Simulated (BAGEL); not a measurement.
# C3H6B (SMILES BC1[CH]C1) at ROHF/6-31G(d) (density fitting with qzvpp-jkfit, spherical functions)

Aim: the energy change on altering one bond length of C3H6B at ROHF/6-31G* (density fitting with qzvpp-jkfit, spherical functions), from 2 runs. 

The results are computed with BAGEL 1.2.2.

**1. The molecule**

C3H6B: 10 atoms, total charge 0, spin state doublet. SMILES: `BC1[CH]C1`. Geometry: relaxed at GFN2-xTB. This is one conformer, not always the lowest.

Bond lengths: B1–C2 1.539 Å, C2–C3 1.481 Å, C2–C4 1.553 Å, C3–C4 1.443 Å, B1–H5 1.170 Å, B1–H6 1.169 Å, C2–H7 1.091 Å, C3–H8 1.070 Å, C4–H9 1.087 Å, C4–H10 1.081 Å. Some angles: B1–C2–C3 122.2°, B1–C2–C4 117.7°, C3–C2–C4 56.7°, C2–C3–C4 64.1°, C2–C4–C3 59.1°, B1–C2–H7 117.0°, C3–C2–H7 113.9°, C4–C2–H7 115.6°, C2–B1–H5 120.0°, C2–B1–H6 119.7°.

**2. A single-point energy at ROHF/6-31G(d) (density fitting with qzvpp-jkfit, spherical functions)**

Input file calc.json:

```json
{ "bagel": [

{
  "title": "molecule",
  "basis": "6-31gs.json",
  "df_basis": "qzvpp-jkfit",
  "angstrom": "true",
  "geometry": [
    { "atom": "B", "xyz": [      -1.238520,       0.713360,      -0.664790 ] },
    { "atom": "C", "xyz": [      -0.093710,      -0.285440,      -0.421400 ] },
    { "atom": "C", "xyz": [       0.126200,      -0.927700,       0.895100 ] },
    { "atom": "C", "xyz": [       1.037580,       0.138170,       0.554730 ] },
    { "atom": "H", "xyz": [      -1.742870,       0.778820,      -1.718020 ] },
    { "atom": "H", "xyz": [      -1.590860,       1.413990,       0.201750 ] },
    { "atom": "H", "xyz": [       0.219760,      -0.896260,      -1.269290 ] },
    { "atom": "H", "xyz": [       0.297680,      -1.961880,       1.110710 ] },
    { "atom": "H", "xyz": [       2.069370,      -0.079550,       0.291380 ] },
    { "atom": "H", "xyz": [       0.915360,       1.106510,       1.019820 ] }
  ]
},

{ "title": "rohf", "nopen": 1 },

{ "title": "print", "file": "orbitals.molden", "orbitals": "true" }

]}
```

The basis set 6-31G* is read from a file made from the Basis Set Exchange's data (not shown).

The run is started by

```bash
BAGEL_NUM_THREADS=1 BAGEL calc.json > calc.out
```

The log of the run:

```text
* using 1 threads per process

  ===============================================================
  ===============================================================

  *** Geometry ***

  { "atom" : "B", "xyz" : [     -2.340464,      1.348055,     -1.256271 ] },
  { "atom" : "C", "xyz" : [     -0.177086,     -0.539403,     -0.796331 ] },
  { "atom" : "C", "xyz" : [      0.238483,     -1.753099,      1.691494 ] },
  { "atom" : "C", "xyz" : [      1.960742,      0.261103,      1.048288 ] },
  { "atom" : "H", "xyz" : [     -3.293547,      1.471757,     -3.246587 ] },
  { "atom" : "H", "xyz" : [     -3.006290,      2.672054,      0.381252 ] },
  { "atom" : "H", "xyz" : [      0.415286,     -1.693686,     -2.398610 ] },
  { "atom" : "H", "xyz" : [      0.562534,     -3.707416,      2.098938 ] },
  { "atom" : "H", "xyz" : [      3.910543,     -0.150328,      0.550628 ] },
  { "atom" : "H", "xyz" : [      1.729780,      2.091001,      1.927180 ] },

  Number of auxiliary basis functions:      408

  Since a DF basis is specified, we compute 2- and 3-index integrals:
    o Being stored without compression. Storage requirement is 0.015 GB

  Number of basis functions:       68
  Number of electrons      :       29

    * METHOD: MOLECULE                             0.13

  *** Open-shell HF ***

  === Nuclear Repulsion ===
   101.1624984288

      * DIIS with orbital gradients will be used.

  === ROHF iteration (6-31gs.json) ===
      0       -141.56068131          0.03117963           0.04
      1       -141.65032071          0.01146575           0.04
      2       -141.66251594          0.00539440           0.04
      3       -141.66516255          0.00155425           0.04
      4       -141.66570387          0.00039244           0.04
      5       -141.66585452          0.00013847           0.05
      6       -141.66588508          0.00003523           0.05
      7       -141.66589979          0.00001685           0.04
      8       -141.66590103          0.00000742           0.04
      9       -141.66590191          0.00000254           0.04
     10       -141.66590225          0.00000121           0.04
     11       -141.66590227          0.00000053           0.04
     12       -141.66590229          0.00000025           0.04
     13       -141.66590229          0.00000009           0.04
     14       -141.66590229          0.00000004           0.04
     15       -141.66590229          0.00000002           0.05
     16       -141.66590229          0.00000001           0.05
    * SCF iteration converged.

    * S^2 (ROHF) is 0.7500

    * Permanent dipole moment:
           (   -0.388007,     0.210759,     0.018650) a.u.

    * METHOD: ROHF                                 0.85

    * METHOD: PRINT                                0.01

  ===============================================================
```

Wall time 1.2 s (1 thread of Arm Neoverse V2, shared host); peak memory 0.082 GiB.

**3. The distorted shape at the same level**

Input file job.json:

```json
{ "bagel" : [

{
  "title" : "molecule",
  "basis" : "6-31gs.json",
  "df_basis" : "qzvpp-jkfit",
  "angstrom" : true,
  "geometry" : [
    { "atom" : "B", "xyz" : [      -1.444290,       1.954341,      -0.923515 ] },
    { "atom" : "C", "xyz" : [      -0.299480,       0.955541,      -0.680125 ] },
    { "atom" : "C", "xyz" : [      -0.079570,       0.313281,       0.636375 ] },
    { "atom" : "C", "xyz" : [       0.831810,       1.379151,       0.296005 ] },
    { "atom" : "H", "xyz" : [      -1.948640,       2.019801,      -1.976745 ] },
    { "atom" : "H", "xyz" : [      -1.796630,       2.654971,      -0.056975 ] },
    { "atom" : "H", "xyz" : [       0.013990,       0.344721,      -1.528015 ] },
    { "atom" : "H", "xyz" : [       0.297680,      -1.961880,       1.110710 ] },
    { "atom" : "H", "xyz" : [       1.863600,       1.161431,       0.032655 ] },
    { "atom" : "H", "xyz" : [       0.709590,       2.347491,       0.761095 ] }
  ]
},

{ "title" : "rohf", "nopen" : 1 },

{ "title" : "print", "file" : "orbitals.molden", "orbitals" : true }

]}
```

The basis set 6-31G* is read from a file made from the Basis Set Exchange's data (not shown).

The run is started by

```bash
BAGEL_NUM_THREADS=1 BAGEL job.json > job.out
```

The log of the run:

```text
* using 1 threads per process

  ===============================================================
  ===============================================================

  *** Geometry ***

  { "atom" : "B", "xyz" : [     -2.729313,      3.693169,     -1.745190 ] },
  { "atom" : "C", "xyz" : [     -0.565935,      1.805711,     -1.285250 ] },
  { "atom" : "C", "xyz" : [     -0.150366,      0.592015,      1.202574 ] },
  { "atom" : "C", "xyz" : [      1.571893,      2.606218,      0.559368 ] },
  { "atom" : "H", "xyz" : [     -3.682396,      3.816871,     -3.735507 ] },
  { "atom" : "H", "xyz" : [     -3.395139,      5.017168,     -0.107667 ] },
  { "atom" : "H", "xyz" : [      0.026437,      0.651428,     -2.887530 ] },
  { "atom" : "H", "xyz" : [      0.562534,     -3.707416,      2.098938 ] },
  { "atom" : "H", "xyz" : [      3.521694,      2.194787,      0.061709 ] },
  { "atom" : "H", "xyz" : [      1.340931,      4.436115,      1.438261 ] },

  Number of auxiliary basis functions:      408

  Since a DF basis is specified, we compute 2- and 3-index integrals:
    o Being stored without compression. Storage requirement is 0.015 GB

  Number of basis functions:       68
  Number of electrons      :       29

    * METHOD: MOLECULE                             0.13

  *** Open-shell HF ***

  === Nuclear Repulsion ===
    98.2187292226

      * DIIS with orbital gradients will be used.

  === ROHF iteration (6-31gs.json) ===
      0       -141.36814023          0.02954077           0.04
      1       -141.46517698          0.01304790           0.05
      2       -141.49006589          0.00717276           0.05
      3       -141.50206606          0.00350096           0.05
      4       -141.51255313          0.00203674           0.05
      5       -141.51659759          0.00049881           0.05
      6       -141.51722809          0.00019356           0.05
      7       -141.51726332          0.00011299           0.05
      8       -141.51724739          0.00005458           0.05
      9       -141.51726069          0.00003221           0.05
     10       -141.51726185          0.00001604           0.05
     11       -141.51726327          0.00000276           0.05
     12       -141.51726167          0.00000103           0.05
     13       -141.51726157          0.00000051           0.05
     14       -141.51726159          0.00000010           0.05
     15       -141.51726164          0.00000005           0.05
     16       -141.51726164          0.00000003           0.05
     17       -141.51726164          0.00000001           0.05
    * SCF iteration converged.

    * S^2 (ROHF) is 0.7500

    * Permanent dipole moment:
           (   -0.508211,    -0.544911,     0.433568) a.u.

    * METHOD: ROHF                                 0.91

    * METHOD: PRINT                                0.01

  ===============================================================
```

Run time: 1.3 s. Hardware: 1 thread of Arm Neoverse V2, shared host; peak memory 0.082 GiB.

**4. Summary of results**

At ROHF/6-31G* (density fitting with qzvpp-jkfit, spherical functions):

| quantity | value |
| --- | --- |
| first shape: total energy | -141.66590 Eh |
| first shape: dipole moment | 1.12 D |
| first shape: ⟨S²⟩ | 0.750 |
| distorted shape: total energy | -141.51726 Eh |
| distorted shape: dipole moment | 2.19 D |
| distorted shape: ⟨S²⟩ | 0.750 |
| energy change with the C3–H8 bond stretched from 1.070 to 2.354 Å | 4.045 eV |

With the C3–H8 bond stretched from 1.070 to 2.354 Å the energy rises by 4.04 eV (93 kcal/mol). The first shape isn't relaxed at this level, so the change isn't measured from a minimum.
